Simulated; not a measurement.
# C2H6AlN (SMILES CC#[N+][AlH3-]): HF/3-21G

What is the electronic atomisation energy of C2H6AlN at HF/3-21G? 

The calculation is run with an electronic-structure code.

70 further runs of the same task are left out: 7 that didn't finish, 63 set aside as unsound or not needed.

### 1 Starting point

C2H6AlN has 10 atoms, charge 0, and is taken as a singlet. As SMILES, `CC#[N+][AlH3-]`. The coordinates come from a PBE0-D4/def2-TZVP relaxation.

Bond lengths: C1–C2 1.442 Å, C2–N3 1.143 Å, N3–Al4 2.024 Å, C1–H5 1.091 Å, C1–H6 1.091 Å, C1–H7 1.091 Å, Al4–H8 1.600 Å, Al4–H9 1.600 Å, Al4–H10 1.600 Å. Some angles: C1–C2–N3 180.0°, C2–N3–Al4 179.8°, C2–C1–H5 109.6°, C2–C1–H6 109.7°, C2–C1–H7 109.6°, N3–Al4–H8 99.2°, N3–Al4–H9 99.2°, N3–Al4–H10 99.2°, H5–C1–H6 109.3°, H5–C1–H7 109.3°.

### 2 A single-point energy at HF/3-21G

job.yaml reads:

```yaml
crystal:
  periodic: [false, false, false]
  atoms:
    - {symbol: C, position_ang: [-0.999500, 1.544300, -1.216600]}
    - {symbol: C, position_ang: [-0.344500, 0.533500, -0.424400]}
    - {symbol: N, position_ang: [0.175300, -0.267700, 0.204000]}
    - {symbol: Al, position_ang: [1.099600, -1.682300, 1.317900]}
    - {symbol: H, position_ang: [-1.498900, 2.258500, -0.560000]}
    - {symbol: H, position_ang: [-1.738400, 1.077100, -1.869700]}
    - {symbol: H, position_ang: [-0.261100, 2.069000, -1.825000]}
    - {symbol: H, position_ang: [0.538100, -2.991100, 0.588600]}
    - {symbol: H, position_ang: [0.491000, -1.317100, 2.752000]}
    - {symbol: H, position_ang: [2.621300, -1.275300, 1.036200]}
basis:
  gaussian:
    orbitals: 3-21G.json
total_charge: 0
hamiltonian:
  xc: hf
accuracy: high
output:
  orbitals: {seedname: orbitals}
```

The basis set 3-21G is read from a file made from the Basis Set Exchange's data (not shown).

Started as:

```console
$ dft run job.yaml --threads 1 --pin off --max-ram 3480MiB --events-out events.jsonl --progress --plain --runs-dir runs
```

Log:

```text
Warning: RAYON_NUM_THREADS=1 ignored (pool sized by the plan → 1); use --threads N
Functional definition: HF
  name "HF"
  exchange = exact_x
  correlation = 0
1206 factors; integrals over basis functions are off by at most 5.9e-9 eV
mean field evaluation 1: about -10161.1891 eV, gradient 2.9e1 eV
mean field evaluation 2: about -10161.5446 eV, gradient 2.9e1 eV
mean field evaluation 4: about -10163.9480 eV, gradient 3.0e0 eV
mean field evaluation 8: about -10163.9942 eV, gradient 2.0e-1 eV
mean field evaluation 16: about -10163.9944 eV, gradient 1.3e-8 eV
mean field -10163.99436410 eV, -373.5199034778 hartree, gradient 1.3e-8 eV, S^2 0.000000; 0 other end points of the search recorded, 0 dependent functions left out
reference -10163.99436410 eV, -373.5199034778 hartree; 19, 19 occupied and 33, 33 virtual orbitals, 1206 factors
Total energy: -10163.99436410 eV, -373.5199034778 hartree
```

Run time: 0.65 s. Hardware: 1 thread of Arm Neoverse V2, shared host; peak memory 0.11 GiB.

### 3 The Al atom, same level

run.yaml reads:

```yaml
crystal:
  periodic: [false, false, false]
  atoms:
    - {symbol: Al, position_ang: [0.000000, 0.000000, 0.000000]}
basis:
  gaussian: {orbitals: 3-21G.json}
magnetization: {spin_polarized: true, initial_magnetization: 1}
hamiltonian: {xc: hf}
accuracy: high
```

The basis set 3-21G is read from a file made from the Basis Set Exchange's data (not shown).

Run the same way, it converges to -240.55105 Eh (log not shown).

### 4 The C atom, same level

in.yaml reads:

```yaml
crystal:
  periodic: [false, false, false]
  atoms:
    - symbol: C
      position_ang: [0.000000, 0.000000, 0.000000]
basis:
  gaussian:
    orbitals: 3-21G.json
magnetization:
  spin_polarized: true
  initial_magnetization: 2
hamiltonian:
  xc: hf
accuracy: high
```

The basis set 3-21G is read from a file made from the Basis Set Exchange's data (not shown).

Started as:

```console
$ dft run in.yaml --threads 1 --pin off --max-ram 3480MiB --events-out events.jsonl --progress --plain --runs-dir runs
```

Log:

```text
Warning: RAYON_NUM_THREADS=1 ignored (pool sized by the plan → 1); use --threads N
[... 4 set-up lines as earlier in the session ...]
42 factors; integrals over basis functions are off by at most 9.6e-9 eV
mean field evaluation 1: about -1019.7341 eV, gradient 4.9e0 eV
mean field evaluation 2: about -1019.7347 eV, gradient 4.9e0 eV
mean field evaluation 4: about -1019.9117 eV, gradient 1.9e-1 eV
mean field evaluation 8: about -1019.9119 eV, gradient 6.4e-5 eV
mean field evaluation 16: about -1019.9118 eV, gradient 6.1e-2 eV
mean field evaluation 32: about -1019.9119 eV, gradient 2.8e-8 eV
mean field -1019.91186813 eV, -37.4810698326 hartree, gradient 2.8e-8 eV, S^2 2.000971; 2 other end points of the search recorded, 0 dependent functions left out
reference -1019.91186813 eV, -37.4810698326 hartree; 4, 2 occupied and 5, 7 virtual orbitals, 42 factors
Total energy: -1019.91186813 eV, -37.4810698326 hartree
```

Wall time 0.04 s (1 thread of Arm Neoverse V2, shared host).

### 5 The H atom

molecule.yaml reads:

```yaml
crystal:
  periodic: [false, false, false]
  atoms:
    - {symbol: H, position_ang: [0.000000, 0.000000, 0.000000]}
basis:
  gaussian: {orbitals: 3-21G.json}
total_charge: 0
magnetization: {spin_polarized: true, initial_magnetization: 1}
hamiltonian: {xc: hf}
accuracy: high
```

The basis set 3-21G is read from a file made from the Basis Set Exchange's data (not shown).

Run the same way, it converges to -0.49620 Eh (log not shown).

### 6 The N atom

input.yaml reads:

```yaml
crystal:
  periodic: [false, false, false]
  atoms:
    - symbol: "N"
      position_ang: [0.000000, 0.000000, 0.000000]
basis:
  gaussian:
    orbitals: 3-21G.json
magnetization:
  spin_polarized: true
  initial_magnetization: 3
hamiltonian:
  xc: hf
accuracy: high
```

The basis set 3-21G is read from a file made from the Basis Set Exchange's data (not shown).

Run the same way, it converges to -54.10539 Eh (log not shown).

### 7 Outcome

At HF/3-21G:

```
                     quantity          value
       molecule: total energy  -373.51990 Eh
        molecule: HOMO energy      -10.05 eV
        molecule: LUMO energy        3.66 eV
      molecule: HOMO–LUMO gap       13.71 eV
        Al atom: total energy  -240.55105 Eh
                Al atom: ⟨S²⟩          0.750
         C atom: total energy   -37.48107 Eh
                 C atom: ⟨S²⟩          2.001
         H atom: total energy    -0.49620 Eh
                 H atom: ⟨S²⟩          0.750
         N atom: total energy   -54.10539 Eh
                 N atom: ⟨S²⟩          3.752
electronic atomisation energy      25.147 eV
```

In words: Taking the molecule apart into free atoms costs 25.15 eV (580 kcal/mol), before zero-point energy and without spin-orbit coupling. Hartree–Fock lacks the correlation of the bonding pairs, which as a rule makes this value much too low; in minimal bases other errors can mask that. The basis has no polarisation functions, which makes bonds too weak.
